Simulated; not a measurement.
# NbCN3: a trial structure relaxed, part 3 of 3

Aim: relax a trial structure of NbCN3 and see where it ends.

DFT PBE, scalar-relativistic, plane waves, PAW. Earlier steps stand in the parts before.

## 4. Final relaxation

The end of the coarse run is made exact in the group found at a tolerance of 0.06 Å and reduced to its primitive cell.

The input, input.yaml:

```yaml
crystal:
  lattice:
    - [4.0790786062, 0.0, 0.0]
    - [0.0, 4.0790786062, 0.0]
    - [0.0, 0.0, 4.0790786062]
  atoms:
    - { symbol: Nb, position: [0.5, 0.5, 0.5] }
    - { symbol: C, position: [0.0, 0.0, 0.0], spin: -1.02 }
    - { symbol: "N", position: [0.0, 0.5, 0.5], spin: 0.87 }
    - { symbol: "N", position: [0.5, 0.5, 0.0], spin: 0.87 }
    - { symbol: "N", position: [0.5, 0.0, 0.5], spin: 0.87 }
basis:
  ecutwfc: 420
kpoints:
  mp_grid: { grid: [10, 10, 10] }
hamiltonian:
  xc: pbe
scf:
  occupations: { method: gaussian, width: 0.1 }
output:
  forces: true
  stress: true
  eigenvalues: true
  populations: true
magnetization:
  spin_polarized: true
relax:
  adjacent_minimum: "off"
  f_tol: 0.01
  max_steps: 80
  cell: { stress_tol: 0.05 }
```

On the command line:

```
$ dft run input.yaml --threads 1 --pin off --max-ram 2560MiB --backend cpu --events-out ev --progress --plain --runs-dir out
```

What it wrote:

```text
Warning: RAYON_NUM_THREADS=1 ignored (pool sized by the plan → 1); use --threads N
Engine: dft, aarch64-unknown-linux-gnu
Pseudopotentials: kind: paw
Pseudopotential: Nb, paw, valence charge 13, recommended cutoff 420 eV (normal), Nb.paw
Pseudopotential: C, paw, valence charge 4, recommended cutoff 420 eV (normal), C.paw
Pseudopotential: N, paw, valence charge 5, recommended cutoff 420 eV (normal), N.paw
Functional definition: PBE
  parameter kappa = 0.804
  parameter beta = 0.06672455060314922
  exchange = pbe_x(kappa = kappa, mu = beta*pi^2/3)
  correlation = pbe_c(beta = beta)
Crystal: 5 atoms, lattice volume = 67.871 Å³
Basis set: ecut = 420 eV, 1357 PW (Γ), exchange–correlation on 60×60×60 points (8 copies of the dense FFT grid, shifted against one another)
Bands: 23, of which v1, the nominal top of the filled ones, is band 16 counted from 1 (15 counted from 0)
Symmetry: 48 space group operations
Space group: Pm-3m (ITA 221), of the structure as read, at distance tolerance 4.1e-5 Å
Magnetic group: BNS 221.92 (UNI 1594), of the structure as read, at distance tolerance 4.1e-5 Å
k-points: 56 of 1000
Non-local potential: Nb, projectors of the file, l = 0: 3, l = 1: 2, l = 2: 2, l = 3: 1
Non-local potential: C, projectors of the file, l = 0: 2, l = 1: 2, l = 2: 1
Non-local potential: N, projectors of the file, l = 0: 2, l = 1: 2, l = 2: 1
PAW form: soft (Blöchl's): semilocal exchange-correlation on the pseudo side does not see the compensation charge
PAW one-centre angular grid: Nb, 590 points (default); XC on 64 Gauss nodes
PAW one-centre angular grid: C, 110 points (default); XC on 64 Gauss nodes
PAW one-centre angular grid: N, 110 points (default); XC on 64 Gauss nodes
Initial density: superposition of atomic densities (chi_scale 0.1, normalization cell, long waves kept (reshape's long-wave potential 0.01 eV rms))
Starting moments: Σ|m| = 3.63 μB on 4 of 5 sites
Initial wavefunctions: pseudopotential atomic-orbital guess
Functional: x = pbe(κ = 0.804, μ = 0.2195149727645171), c = pbe(β = 0.06672455060314922)
SCF iter   1: F=—  HF=-5939.643154 eV  |F-HF|=—  |Δ(HF+E_count)|=         —  Δρ=4.87e-2 (↑3.15e-2 ↓4.87e-2)  dr2=3.47e0  dr2_m=7.16e-2  M=1.119 μB ∫|m|=2.908 μB  β_m=0.30  ethr=3.10e-3  ⟨swp⟩=6.0  Hψ=11679  notcnv=0
Mixer restart at iter 1: flushing history
preconditioner: auto → Kerker (q_TF=auto, 2.407 Å⁻¹)  [metal: Δε(μ)=0.004 eV  Ē_g=8.057 eV  σ=0.100 eV  W_gap=0.03  n_scr=18 (ndim 8)  ℏωp=22.1 eV  f_vac=0.000  D(μ)=3.78/eV (n_scr^D=32)]
spin=Collinear: Kerker preconditioning applied to the charge; magnetization (m = ρ↑ − ρ↓) channel mixes plain (no charge-response kernel on spin).
SCF iter   2: F=—  HF=-5941.750210 eV  |F-HF|=—  |Δ(HF+E_count)|=    2.11e0  Δρ=3.73e-2 (↑2.38e-2 ↓3.73e-2)  dr2=2.36e0  dr2_m=4.55e-2  M=1.165 μB ∫|m|=2.892 μB  β_m=0.64  ethr=3.10e-3  ⟨swp⟩=2.0  Hψ=3908  notcnv=0  defer=27
SCF iter   3: F=—  HF=-5944.153492 eV  |F-HF|=—  |Δ(HF+E_count)|=    2.40e0  Δρ=1.05e-2 (↑1.05e-2 ↓9.26e-3)  dr2=2.21e-1  dr2_m=4.98e-3  M=1.323 μB ∫|m|=2.996 μB  β_m=0.66  ethr=3.10e-3  ⟨swp⟩=2.9  Hψ=4947  notcnv=0  defer=191
SCF iter   4: F=—  HF=-5944.197689 eV  |F-HF|=—  |Δ(HF+E_count)|=         —  Δρ=1.28e-2 (↑6.45e-3 ↓1.28e-2)  dr2=6.67e-2  dr2_m=4.00e-2  M=1.408 μB ∫|m|=3.433 μB  β_m=0.66  ethr=6.90e-4  ⟨swp⟩=2.0  Hψ=3984  notcnv=0  defer=192
Mixer restart at iter 4: flushing history
SCF iter   5: F=—  HF=-5944.326816 eV  |F-HF|=—  |Δ(HF+E_count)|=   1.29e-1  Δρ=9.59e-3 (↑3.37e-3 ↓9.59e-3)  dr2=5.66e-2  dr2_m=2.23e-2  M=1.416 μB ∫|m|=3.627 μB  β_m=0.83  ethr=2.09e-4  ⟨swp⟩=2.1  Hψ=4474  notcnv=0  defer=198
SCF iter   6: F=—  HF=-5944.353276 eV  |F-HF|=—  |Δ(HF+E_count)|=   2.65e-2  Δρ=2.98e-3 (↑1.79e-3 ↓2.98e-3)  dr2=1.12e-2  dr2_m=2.65e-3  M=1.432 μB ∫|m|=3.748 μB  β_m=0.92  ethr=1.77e-4  ⟨swp⟩=2.0  Hψ=4061  notcnv=0  defer=199
SCF iter   7: F=—  HF=-5944.351053 eV  |F-HF|=—  |Δ(HF+E_count)|=   2.22e-3  Δρ=1.02e-3 (↑1.02e-3 ↓6.61e-4)  dr2=4.42e-4  dr2_m=3.46e-4  M=1.453 μB ∫|m|=3.740 μB  β_m=0.96  ethr=3.49e-5  ⟨swp⟩=1.0  Hψ=3117  notcnv=0  defer=198
SCF iter   8: F=—  HF=-5944.351289 eV  |F-HF|=—  |Δ(HF+E_count)|=   2.36e-4  Δρ=3.59e-4 (↑1.93e-4 ↓3.59e-4)  dr2=5.49e-5  dr2_m=4.07e-5  M=1.459 μB ∫|m|=3.745 μB  β_m=0.98  ethr=1.38e-6  ⟨swp⟩=2.0  Hψ=3915  notcnv=0  defer=197
SCF iter   9: F=—  HF=-5944.352245 eV  |F-HF|=—  |Δ(HF+E_count)|=   9.56e-4  Δρ=6.63e-5 (↑6.63e-5 ↓4.88e-5)  dr2=2.12e-6  dr2_m=1.63e-6  M=1.463 μB ∫|m|=3.751 μB  β_m=0.99  ethr=1.71e-7  ⟨swp⟩=2.0  Hψ=3890  notcnv=0  defer=197
SCF iter  10: F=—  HF=-5944.352247 eV  |F-HF|=—  |Δ(HF+E_count)|=   2.72e-6  Δρ=1.62e-5 (↑1.02e-5 ↓1.62e-5)  dr2=7.20e-7  dr2_m=1.12e-8  M=1.463 μB ∫|m|=3.753 μB  β_m=0.98  ethr=6.63e-9  ⟨swp⟩=2.0  Hψ=3896  notcnv=0  defer=197
SCF iter  11: F=—  HF=-5944.352248 eV  |F-HF|=—  |Δ(HF+E_count)|=   2.95e-7  Δρ=5.15e-6 (↑4.36e-6 ↓5.15e-6)  dr2=4.87e-8  dr2_m=3.55e-9  M=1.464 μB ∫|m|=3.753 μB  β_m=0.99  ethr=2.25e-9  ⟨swp⟩=2.1  Hψ=3563  notcnv=0  defer=197
SCF iter  12: F=-5944.352248 eV  HF=-5944.352248 eV  |F-HF|=1.07e-8  |Δ(HF+E_count)|=   4.74e-8  Δρ=2.78e-6 (↑1.23e-6 ↓2.78e-6)  dr2=1.77e-8  dr2_m=6.21e-10  M=1.464 μB ∫|m|=3.753 μB  ethr=1.52e-10  ⟨swp⟩=6.8  Hψ=9546  notcnv=0
SCF 1 converged in 12 iterations: F = -5944.352248 eV  dr2 = 1.77e-8
relax step   1: F+E_penalty+E_count = -5944.35224770 eV  Δ(F+E_penalty+E_count) = +0.000e0 eV  max|allowed force component| = 1.768e-28 eV/Å  Δτ_max = 0.0000 Å  P = +0.173 GPa  Ω = 67.871 Å³  (12 SCF iters, dr2 threshold 1.00e-7 eV, accepted)
Crystal: 5 atoms, lattice volume = 67.958 Å³
Initial density: handed on by an earlier stage of this run
Starting moments: Σ|m| = 3.63 μB on 4 of 5 sites; this step starts from the density that it was given
Initial wavefunctions: those handed on with the density
iter 1 solved again at ethr=1.17e-7 eV; its pass at ethr=3.10e-3 eV (dr2=3.75e-5 eV) is discarded
SCF iter   1: F=—  HF=-5944.352030 eV  |F-HF|=—  |Δ(HF+E_count)|=         —  Δρ=1.68e-4 (↑9.81e-5 ↓1.68e-4)  dr2=3.60e-5  dr2_m=6.80e-6  M=1.465 μB ∫|m|=3.761 μB  β_m=0.65  ethr=1.17e-7  ⟨swp⟩=1.9  Hψ=14774  notcnv=0
preconditioner: auto → none  [metal: Δε(μ)=0.023 eV  Ē_g=7.812 eV  σ=0.100 eV  W_gap=0.13  n_scr=6 (ndim 8)  ℏωp=22.1 eV  f_vac=0.000  D(μ)=3.12/eV (n_scr^D=26)]
SCF iter   2: F=—  HF=-5944.352035 eV  |F-HF|=—  |Δ(HF+E_count)|=   4.58e-6  Δρ=1.62e-4 (↑6.13e-5 ↓1.62e-4)  dr2=6.72e-5  dr2_m=2.61e-6  M=1.465 μB ∫|m|=3.757 μB  β_m=0.30  ethr=1.12e-7  ⟨swp⟩=2.0  Hψ=3923  notcnv=0
SCF iter   3: F=—  HF=-5944.352028 eV  |F-HF|=—  |Δ(HF+E_count)|=   6.37e-6  Δρ=4.97e-5 (↑4.92e-5 ↓4.97e-5)  dr2=4.09e-7  dr2_m=1.37e-6  M=1.465 μB ∫|m|=3.760 μB  β_m=0.48  ethr=1.12e-7  ⟨swp⟩=2.2  Hψ=3519  notcnv=0
SCF iter   4: F=—  HF=-5944.352029 eV  |F-HF|=—  |Δ(HF+E_count)|=   5.03e-7  Δρ=1.61e-5 (↑1.47e-5 ↓1.61e-5)  dr2=2.79e-8  dr2_m=1.40e-7  M=1.465 μB ∫|m|=3.760 μB  β_m=0.59  ethr=1.28e-9  ⟨swp⟩=2.0  Hψ=3912  notcnv=0
SCF iter   5: F=—  HF=-5944.352029 eV  |F-HF|=—  |Δ(HF+E_count)|=   1.23e-8  Δρ=3.93e-6 (↑3.93e-6 ↓2.33e-6)  dr2=1.67e-8  dr2_m=2.79e-9  M=1.465 μB ∫|m|=3.760 μB  β_m=0.51  ethr=8.71e-11  ⟨swp⟩=2.0  Hψ=4326  notcnv=0
SCF iter   6: F=-5944.352029 eV  HF=-5944.352029 eV  |F-HF|=7.37e-10  |Δ(HF+E_count)|=   9.75e-9  Δρ=1.84e-6 (↑1.38e-6 ↓1.84e-6)  dr2=1.09e-9  dr2_m=1.08e-9  M=1.465 μB ∫|m|=3.760 μB  ethr=5.21e-11  ⟨swp⟩=1.6  Hψ=7493  notcnv=0
SCF 2 converged in 6 iterations: F = -5944.352029 eV  dr2 = 1.09e-9
relax step   2: F+E_penalty+E_count = -5944.35202902 eV  Δ(F+E_penalty+E_count) = +2.187e-4 eV  max|allowed force component| = 6.874e-29 eV/Å  Δτ_max = 0.0000 Å  P = -0.008 GPa  Ω = 67.958 Å³  energy of the carried Pulay correction = -2.633e-4 eV  (6 SCF iters, dr2 threshold 7.45e-8 eV, accepted)
Initial wavefunctions: pseudopotential atomic-orbital guess (no wavefunctions were taken with the density)
iter 1 solved again at ethr=3.16e-8 eV; its pass at ethr=3.10e-3 eV (dr2=1.01e-5 eV) is discarded
SCF iter   1: F=—  HF=-5944.352316 eV  |F-HF|=—  |Δ(HF+E_count)|=         —  Δρ=9.33e-6 (↑9.33e-6 ↓8.39e-6)  dr2=4.53e-8  dr2_m=2.20e-8  M=1.466 μB ∫|m|=3.760 μB  β_m=0.65  ethr=3.16e-8  ⟨swp⟩=3.3  Hψ=18472  notcnv=0
preconditioner: auto → none  [metal: Δε(μ)=0.022 eV  Ē_g=7.812 eV  σ=0.100 eV  W_gap=0.12  n_scr=6 (ndim 8)  ℏωp=22.1 eV  f_vac=0.000  D(μ)=3.12/eV (n_scr^D=26)]
SCF iter   2: F=—  HF=-5944.352317 eV  |F-HF|=—  |Δ(HF+E_count)|=   1.19e-6  Δρ=6.20e-6 (↑5.68e-6 ↓6.20e-6)  dr2=1.03e-7  dr2_m=2.33e-9  M=1.465 μB ∫|m|=3.760 μB  β_m=0.30  ethr=1.42e-10  ⟨swp⟩=2.0  Hψ=4289  notcnv=0
SCF iter   3: F=—  HF=-5944.352317 eV  |F-HF|=—  |Δ(HF+E_count)|=   2.40e-7  Δρ=4.21e-6 (↑3.35e-6 ↓4.21e-6)  dr2=2.38e-9  dr2_m=4.53e-9  M=1.465 μB ∫|m|=3.760 μB  β_m=0.53  ethr=1.42e-10  ⟨swp⟩=2.0  Hψ=3864  notcnv=0
SCF iter   4: F=—  HF=-5944.352318 eV  |F-HF|=—  |Δ(HF+E_count)|=   6.59e-7  Δρ=1.20e-6 (↑8.42e-7 ↓1.20e-6)  dr2=2.27e-9  dr2_m=2.65e-10  M=1.465 μB ∫|m|=3.760 μB  β_m=0.46  ethr=7.43e-12  ⟨swp⟩=2.0  Hψ=3961  notcnv=0
SCF iter   5: F=—  HF=-5944.352318 eV  |F-HF|=—  |Δ(HF+E_count)|=   1.32e-8  Δρ=6.20e-7 (↑4.51e-7 ↓6.20e-7)  dr2=2.20e-10  dr2_m=1.34e-10  M=1.465 μB ∫|m|=3.760 μB  β_m=0.73  ethr=7.10e-12  ⟨swp⟩=2.4  Hψ=3733  notcnv=0
SCF iter   6: F=—  HF=-5944.352318 eV  |F-HF|=—  |Δ(HF+E_count)|=  2.55e-10  Δρ=2.38e-7 (↑1.83e-7 ↓2.38e-7)  dr2=1.34e-10  dr2_m=6.77e-12  M=1.465 μB ∫|m|=3.760 μB  β_m=0.67  ethr=1.00e-12  ⟨swp⟩=2.0  Hψ=3732  notcnv=0
SCF iter   7: F=—  HF=-5944.352318 eV  |F-HF|=—  |Δ(HF+E_count)|=  7.09e-11  Δρ=1.03e-7 (↑8.37e-8 ↓1.03e-7)  dr2=2.64e-11  dr2_m=1.49e-12  M=1.465 μB ∫|m|=3.760 μB  β_m=0.84  ethr=1.00e-12  ⟨swp⟩=1.0  Hψ=2576  notcnv=0
SCF iter   8: F=-5944.352318 eV  HF=-5944.352318 eV  |F-HF|=6.37e-12  |Δ(HF+E_count)|=  9.09e-12  Δρ=4.09e-8 (↑3.77e-8 ↓4.09e-8)  dr2=5.41e-12  dr2_m=1.70e-13  M=1.465 μB ∫|m|=3.760 μB  ethr=1.00e-12  ⟨swp⟩=2.0  Hψ=7293  notcnv=0
SCF 3 converged in 8 iterations: F = -5944.352318 eV  dr2 = 5.41e-12
relax step   3: F+E_penalty+E_count = -5944.35231775 eV  Δ(F+E_penalty+E_count) = -2.887e-4 eV  max|allowed force component| = 3.892e-29 eV/Å  Δτ_max = 0.0000 Å  P = -0.002 GPa  Ω = 67.958 Å³  stress off target by 1.96e-3 GPa  SCF on the basis re-selected at this cell (its energy is not comparable with the rows above)  (8 SCF iters)
basis re-selected at this cell: Δ(F+E_penalty+E_count) = -2.887e-4 eV, ΔP = +0.006 GPa vs the last step (what re-selecting the basis moved, of the pressure what is left beyond the Pulay correction that the steps carried, after the strain that the cell walked since its last selection, with what the two solves' SCF thresholds leave and, on support functions, any second-order correction that the steps lacked; it is no measure of the basis error at this ecutwfc). This SCF's stress stands 1.96e-3 GPa from its target on what of the cell is left free (relax.cell.stress_tol is 5.00e-2 GPa) and its largest allowed force component is 3.89e-29 eV/Å (relax.f_tol is 1.00e-2 eV/Å): within both
SCF converged after 8 iterations
Magnetization: 1.4655 μB (16.7327 up, 15.2673 down)
Absolute magnetization: 3.7606 μB (∫|ρ↑−ρ↓|, with the PAW one-centre terms)
Spin contamination: 0.7255 ħ² per cell (⟨S²⟩ above its minimum at these occupations)
Per-site moments (μB) at R_I (Å): [(-0.09354183194946696, 0.8416684881628467), (-0.9152126861137027, 1.1902989909819566), (0.7161784791784046, 0.8416684881628467), (0.7161784791784056, 0.8416684881628467), (0.7161784791784052, 0.8416684881628467)]
Free energy (F): -5944.352318 eV
Harris-Foulkes:  -5944.352318 eV  (|F-HF|=6.37e-12)
Internal energy: -5944.336720 eV  (E = F + TS)
E sigma→0 (E₀):  -5944.344519 eV
Entropy (-TS):   -0.015598 eV (-3.120 meV/atom)
Fermi energy:    6.087803 eV
--- Per-component energies (eV) ---
  E_band       = -224.847522
  E_kinetic    = 838.299951
  E_local      = -1971.169107  (includes V_loc(G=0)·N_el)
  E_nonlocal   = 285.028469
  E_hartree    = 636.980455
  E_xc         = -393.018627
  E_vxc        = -486.623249  (∫ρ·V_xc dr)
  E_paw        = -3548.285029  (= ΣΔE_a)
  E_vpaw       = -164.344744  (= ΣTr[D̂ρ^β])
  E_aug_tail   = 0.000256  (compensation charges beyond the density's cutoff)
  E_ewald      = -1792.173088
  E_smearing   = -0.015598  (= −TS)
  E_closure    = 0.000000  (closes the sum)
  Σ components = -5944.352318   (vs F -5944.352318, Δ=0.00e0)
--- Forces (eV/Å), atoms counted from 1 ---
  atom   1  Nb    -0.00000000     0.00000000     0.00000000
  atom   2  C      0.00000000     0.00000000    -0.00000000
  atom   3  N      0.00000000     0.00000000    -0.00000000
  atom   4  N      0.00000000     0.00000000     0.00000000
  atom   5  N     -0.00000000    -0.00000000    -0.00000000
  max |Σ_I F_I| component: 2.75e-29 eV/Å
--- Stress (GPa, compression-positive) ---
       -0.001964       0.000000       0.000000
        0.000000      -0.001964       0.000000
        0.000000       0.000000      -0.001964
  P = ⅓ Tr σ = -0.0020 GPa (-0.020 kbar)
--- Band table (eV; the first three rows and the last of 112) ---
  k-point 0 ↑: bands = ["-48.2412", "-24.3933", "-24.3933", "-24.3933", "-8.3412", "-7.2831", "-7.2831", "-1.1982", "3.3003", "3.3003", "3.3003", "5.1811", "5.1811", "5.1811", "5.9132", "5.9132", "5.9132", "7.7856", "7.7856", "7.7856", "8.2927", "8.2927", "8.2927"]
  k-point 1 ↑: bands = ["-48.2411", "-24.4006", "-24.3929", "-24.3929", "-8.2875", "-7.2798", "-7.2325", "-1.2455", "3.2946", "3.2997", "3.2997", "5.0281", "5.0281", "5.1430", "5.5206", "5.8672", "5.8672", "7.7925", "8.0761", "8.0761", "8.1753", "8.2838", "8.2838"]
  k-point 2 ↑: bands = ["-48.2408", "-24.4198", "-24.3918", "-24.3918", "-8.1564", "-7.2714", "-7.0781", "-1.3618", "3.1048", "3.2877", "3.2877", "4.7034", "4.7034", "4.8592", "5.0455", "5.8345", "5.8345", "7.8106", "7.8740", "8.0906", "8.0906", "8.8685", "8.8685"]
  k-point 55 ↓: bands = ["-48.3509", "-24.5717", "-24.5717", "-24.5717", "-4.9505", "-4.9505", "-4.9505", "-2.9954", "1.7530", "1.7530", "1.7817", "1.7817", "1.7817", "2.4599", "6.8347", "6.8347", "6.8347", "8.0806", "8.0806", "8.0806", "12.1750", "12.1750", "12.1750"]
--- Relaxed structure (2 steps of the walk, 2 accepted, 1 SCFs on fresh bases) ---
  F+E_penalty+E_count = -5944.35231775 eV   max|allowed force component| = 3.892e-29 eV/Å   (the final SCF, on the basis selected at the relaxed cell)
  cell:  # Å, volume = 67.9581 Å³
    - [4.080816912304712, 3.209883240645393e-35, 9.62964972193618e-35]
    - [3.209883240645393e-35, 4.080816912304712, 2.0061770254033706e-36]
    - [9.62964972193618e-35, 2.0061770254033706e-36, 4.080816912304712]
  atoms:
    - { symbol: Nb, position: [0.49999999999999994, 0.49999999999999994, 0.49999999999999994] }
    - { symbol: C, position: [1.7902288917327672e-35, 1.5738275971277078e-36, 3.344383643896379e-36] }
    - { symbol: N, position: [-1.6525189769840933e-35, 0.49999999999999994, 0.49999999999999994] }
    - { symbol: N, position: [0.49999999999999994, 0.49999999999999994, -2.557469845332525e-36] }
    - { symbol: N, position: [0.49999999999999994, 5.901853489228896e-37, 0.49999999999999994] }
--- Löwdin populations: 5 sites ---
  site symbol       q [e]    m [muB]
     0     Nb     11.8550    -0.2474
     1      C      3.8603    -1.0806
     2      N      5.3922     0.9303
     3      N      5.3922     0.9303
     4      N      5.3922     0.9303
  spilling = 0.003385 (of n_electrons = 32.000000)
```

Wall time 32 s (1 thread of Arm Neoverse V2, shared host); peak memory 0.43 GiB.

The steps of the relaxation:

| step | E - E(step 1) (eV/cell) | largest force component (eV/Å) | pressure (GPa) | volume (Å³) |
| --- | --- | --- | --- | --- |
| 1 | 0.0000 | 0.0000 | 0.17 | 67.87 |
| 2 | 0.0002 | 0.0000 | -0.01 | 67.96 |
| 3 | -0.0001 | 0.0000 | 0.00 | 67.96 |

Step 1 is the start. Step 3 repeats the geometry before it on a plane-wave basis chosen anew for that cell, so its energy need not be comparable with the rows above.

|  | before | after | change |
| --- | --- | --- | --- |
| a (Å) | 4.079 | 4.081 | 0.0 % |
| b (Å) | 4.079 | 4.081 | 0.0 % |
| c (Å) | 4.079 | 4.081 | 0.0 % |
| volume (Å³/atom) | 13.57 | 13.59 | +0.1 % |
| shortest distance (Å) | 2.040 | 2.040 | 0.0 % |
| space group (0.01 Å) | Pm-3m | Pm-3m | same |

The run keeps the 48 symmetry operations of the start, so it could not have lowered the symmetry.

By site:

| atom | moment in the atom's sphere (μB) | Löwdin electrons |
| --- | --- | --- |
| Nb1 | -0.09 | 11.86 |
| C2 | -0.92 | 3.86 |
| N3 | 0.72 | 5.39 |
| N4 | 0.72 | 5.39 |
| N5 | 0.72 | 5.39 |

## 5. A run with other settings

Edit input.yaml of step 4 so:

```diff
@@ -2,5 +2,5 @@
   lattice:
-    - [4.0790786062, 0.0, 0.0]
-    - [0.0, 4.0790786062, 0.0]
-    - [0.0, 0.0, 4.0790786062]
+    - [2.85535502, 0.0, 0.0]
+    - [0.0, 2.85535502, 0.0]
+    - [0.0, 0.0, 2.85535502]
   atoms:
@@ -19,7 +19,7 @@
   occupations: { method: gaussian, width: 0.1 }
+  max_iter: 80
 output:
   forces: true
+  eigenvalues: true
   stress: true
-  eigenvalues: true
-  populations: true
 magnetization:
```

On the command line:

```
$ dft run input.yaml --threads 1 --pin off --max-ram 2560MiB --backend cpu --events-out ev --progress --plain --runs-dir out
```

What it wrote, cut to the lines that bear on the results:

```text
Warning: RAYON_NUM_THREADS=1 ignored (pool sized by the plan → 1); use --threads N
[...]
Pseudopotentials: kind: paw
Pseudopotential: Nb, paw, valence charge 13, recommended cutoff 420 eV (normal), Nb.paw
Pseudopotential: C, paw, valence charge 4, recommended cutoff 420 eV (normal), C.paw
Pseudopotential: N, paw, valence charge 5, recommended cutoff 420 eV (normal), N.paw
Functional definition: PBE
[...]
Crystal: 5 atoms, lattice volume = 23.280 Å³
Basis set: ecut = 420 eV, 461 PW (Γ), exchange–correlation on 40×40×40 points (8 copies of the dense FFT grid, shifted against one another)
[...]
WARN: the starting moments were not kept: the SCF closed with an absolute magnetisation of 1.5e-6 μB, where they sum to 3.63 μB in size (4 sites). That is at most 0.1 of that sum. Measured as dr2_m measures the in/out step, that magnetisation stands 5.5e-13 eV from none, at or under the [...]
  cell:  # Å, volume = 67.9494 Å³
    - [4.0806418506175435, 3.9000081373841526e-33, 9.629649721936178e-34]
    - [-5.216060266048764e-33, 4.0806418506175435, -2.567906592516313e-34]
    - [1.0913603018194335e-33, 2.5679065925163148e-34, 4.080641850617544]
  atoms:
    - { symbol: Nb, position: [0.5, 0.5, 0.5] }
    - { symbol: C, position: [-8.00965831872067e-36, -6.463934783606112e-36, 1.4052032136285208e-37] }
    - { symbol: N, position: [3.583268195412526e-36, 0.5, 0.5] }
    - { symbol: N, position: [0.5, 0.5, 1.4052032138537098e-37] }
    - { symbol: N, position: [0.5, -4.018881191674733e-35, 0.5] }
```

Run time: 2.3 min. Hardware: 1 thread of Arm Neoverse V2, shared host; peak memory 0.42 GiB.

## 6. A look at that input

This run ends as converged, with warnings (cell relax basis refresh, seeded moment not kept). Its log warns: «the starting moments were not kept: the SCF closed with an absolute magnetisation of 1.5e-6 μB, where they sum to 3.63 μB in size (4 sites) ...»

The structure was scaled down until the atoms press into each other. The shortest distance in the input is 1.43 Å, between atoms 1 (Nb) and 3 (N).

Remedy: use the intended lattice or bond lengths.

| run | ending | energy change | pressure (GPa) | gap (eV) | abs. moment (μB) | force (eV/Å) | cycles | time |
| --- | --- | --- | --- | --- | --- | --- | --- | --- |
| step 4 | converged | 0 | 0.0 | 0.00 | 3.76 | 0.00 | - | 32 s |
| altered | converged | 0.0 meV/atom | 0.0 | 0.00 | 3.76 | 0.00 | - | 2.3 min |

Changing the structure hardly moves the energy: 0.0 meV/atom. The relaxation brings both starts to the same end. Cost: 2.3 min against 32 s.

## 7. Summary of results

The summary covers parts 1 to 3. Changes of volume or cell count from the first structure of part 1.

```
                                                              quantity                                                                      value
                                symmetry at the end (tolerance 0.05 Å)                                                space group Pm-3m (No. 221)
                                                     conventional cell  a = 4.081 Å, b = 4.081 Å, c = 4.081 Å, α = 90.00°, β = 90.00°, γ = 90.00°
                                                                volume                                                              13.59 Å³/atom
energy over the elements (uncorrected; H, N, O, F and Cl as molecules)                                                              +2.18 eV/atom
                                                       gap on the mesh                                                               none (metal)
                                                          total moment                                                               1.47 μB/cell
```

What this shows: The symmetry goes from space group Pmmm (No. 47) to space group Pm-3m (No. 221), and the volume per atom grows by 26.0 % from the first guess. With a positive formation energy it can't be a ground state. No finished test with a distortion of lower symmetry is shown, so the end may be a saddle point. Other magnetic orders were not searched.
